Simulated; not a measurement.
**C3H3F3O2 (methyl trifluoroacetate) at BLYP/6-31G(d) (spherical functions)**

Aim: the energy change on altering one bond length of C3H3F3O2 (methyl trifluoroacetate) at BLYP/6-31G* (spherical functions), from 2 runs. 

The results are computed with an electronic-structure code.

64 further runs of the same task are left out: 64 set aside as unsound or not needed. Runs told in other sessions of the task aren't counted.

## Step 1: The structure to begin with

The species is C3H3F3O2 (11 atoms), meant as a singlet with charge 0. SMILES: `COC(=O)C(F)(F)F`. The shape is that of a PBE0-D4/def2-TZVP optimisation. This is one conformer, not always the lowest.

Bond lengths: C1–O2 1.430 Å, O2–C3 1.320 Å, C3–O4 1.193 Å, C3–C5 1.545 Å, C5–F6 1.334 Å, C5–F7 1.321 Å, C5–F8 1.333 Å, C1–H9 1.086 Å, C1–H10 1.090 Å, C1–H11 1.090 Å. Some angles: C1–O2–C3 115.3°, O2–C3–O4 127.1°, O2–C3–C5 109.6°, O4–C3–C5 123.3°, C3–C5–F6 110.4°, C3–C5–F7 110.4°, C3–C5–F8 110.6°, F6–C5–F7 108.6°, F6–C5–F8 108.2°, F7–C5–F8 108.6°.

## Step 2: A single-point energy at BLYP/6-31G(d) (spherical functions)

job.yaml reads:

```yaml
crystal:
  periodic: [false, false, false]
  atoms:
    - {symbol: C, position_ang: [0.987340, -1.388300, 0.800210]}
    - {symbol: O, position_ang: [0.048370, -0.316560, 0.677640]}
    - {symbol: C, position_ang: [-0.029210, 0.230460, -0.520820]}
    - {symbol: O, position_ang: [0.592550, -0.074050, -1.492370]}
    - {symbol: C, position_ang: [-1.073790, 1.368470, -0.504200]}
    - {symbol: F, position_ang: [-0.719200, 2.313270, 0.367600]}
    - {symbol: F, position_ang: [-1.175430, 1.917080, -1.701670]}
    - {symbol: F, position_ang: [-2.270350, 0.900460, -0.147950]}
    - {symbol: H, position_ang: [0.921890, -1.718460, 1.833240]}
    - {symbol: H, position_ang: [1.992680, -1.035020, 0.570100]}
    - {symbol: H, position_ang: [0.725140, -2.197350, 0.118230]}
basis:
  gaussian:
    orbitals: 6-31G_st_-spherical.json
hamiltonian:
  xc: {name: BLYP}
accuracy: high
output: {orbitals: {seedname: orbitals}}
```

The basis set 6-31G* is read from a file made from the Basis Set Exchange's data (not shown).

The run is started by

```console
dft run job.yaml --threads 1 --pin off --max-ram 3480MiB --events-out events.jsonl --progress --plain --runs-dir runs
```

Standard output:

```text
Warning: RAYON_NUM_THREADS=1 ignored (pool sized by the plan → 1); use --threads N
Functional definition: BLYP
  name "BLYP"
  parameter beta = 0.0042
  parameter a = 0.04918
  parameter b = 0.132
  parameter c = 0.2533
  parameter d = 0.349
  exchange = b88_x(beta = beta)
  correlation = lyp_c(a = a, b = b, c = c, d = d)
2801 factors; integrals over basis functions are off by at most 9.4e-9 eV
mean field evaluation 1: about -15392.8049 eV, gradient 7.0e1 eV
mean field evaluation 2: about -15365.8512 eV, gradient 1.4e2 eV
mean field evaluation 4: about -15400.9474 eV, gradient 1.4e1 eV
mean field evaluation 8: about -15401.2682 eV, gradient 3.3e-1 eV
mean field evaluation 16: about -15401.2684 eV, gradient 8.0e-5 eV
mean field -15401.26840835 eV, -565.9861746520 hartree, gradient 3.1e-8 eV, S^2 0.000000; 0 other end points of the search recorded, 0 dependent functions left out
reference -15401.26845054 eV, -565.9861762027 hartree; 32, 32 occupied and 86, 86 virtual orbitals, 2801 factors
Total energy: -15401.26845054 eV, -565.9861762027 hartree
```

It took 14 s on 1 thread of Arm Neoverse V1, shared host; peak memory 0.39 GiB.

## Step 3: The distorted shape

in.yaml reads:

```yaml
crystal:
  periodic: [false, false, false]
  atoms:
    - {symbol: C, position_ang: [0.183070, -1.670923, 0.984298]}
    - {symbol: O, position_ang: [-0.755900, -0.599183, 0.861728]}
    - {symbol: C, position_ang: [-0.833480, -0.052163, -0.336732]}
    - {symbol: O, position_ang: [-0.211720, -0.356673, -1.308282]}
    - {symbol: C, position_ang: [-1.878060, 1.085847, -0.320112]}
    - {symbol: F, position_ang: [-1.523470, 2.030647, 0.551688]}
    - {symbol: F, position_ang: [-1.979700, 1.634457, -1.517582]}
    - {symbol: F, position_ang: [-3.074620, 0.617837, 0.036138]}
    - {symbol: H, position_ang: [0.117620, -2.001083, 2.017328]}
    - {symbol: H, position_ang: [1.992680, -1.035020, 0.570100]}
    - {symbol: H, position_ang: [-0.079130, -2.479973, 0.302318]}
basis:
  gaussian: {orbitals: 6-31G_st_-spherical.json}
hamiltonian: {xc: {name: BLYP}}
accuracy: high
output: {orbitals: {seedname: orbitals}}
```

The basis set 6-31G* is read from a file made from the Basis Set Exchange's data (not shown).

The run is started by

```console
dft run in.yaml --threads 1 --pin off --max-ram 3480MiB --events-out events.jsonl --progress --plain --runs-dir runs
```

Standard output, cut to the lines that bear on the results:

```text
Warning: RAYON_NUM_THREADS=1 ignored (pool sized by the plan → 1); use --threads N
[... 9 set-up lines as earlier in the session ...]
2803 factors; integrals over basis functions are off by at most 9.5e-9 eV
mean field evaluation 1: about -15389.0102 eV, gradient 7.0e1 eV
mean field evaluation 2: about -15355.9213 eV, gradient 1.4e2 eV
mean field evaluation 4: about -15397.0526 eV, gradient 2.1e1 eV
mean field evaluation 8: about -15398.1870 eV, gradient 7.8e-1 eV
mean field evaluation 16: about -15398.1681 eV, gradient 1.0e-3 eV
mean field -15398.16807832 eV, -565.8722396252 hartree, gradient 1.1e-8 eV, S^2 0.000000; 0 other end points of the search recorded, 0 dependent functions left out
reference -15398.16812460 eV, -565.8722413259 hartree; 32, 32 occupied and 86, 86 virtual orbitals, 2803 factors
Total energy: -15398.16812460 eV, -565.8722413259 hartree
```

It took 14 s on 1 thread of Arm Neoverse V1, shared host; peak memory 0.38 GiB.

## Step 4: Outcome

Level: BLYP/6-31G* (spherical functions).

```
                                                          quantity          value
                                         first shape: total energy  -565.98618 Eh
                                          first shape: HOMO energy       -6.53 eV
                                          first shape: LUMO energy       -1.26 eV
                                        first shape: HOMO–LUMO gap        5.27 eV
                                     distorted shape: total energy  -565.87224 Eh
                                      distorted shape: HOMO energy       -6.67 eV
                                      distorted shape: LUMO energy       -2.92 eV
                                    distorted shape: HOMO–LUMO gap        3.75 eV
energy change with the C1–H10 bond stretched from 1.090 to 1.962 Å       3.100 eV
```

What this shows: One bond (distorted shape) is far stretched, which a spin-restricted single reference describes badly; a broken-symmetry solution may lie lower. With the C1–H10 bond stretched from 1.090 to 1.962 Å the energy rises by 3.10 eV (299 kJ/mol). The first shape isn't relaxed at this level, so the change isn't measured from a minimum. A restricted reference can't describe the breaking bond well at this length.
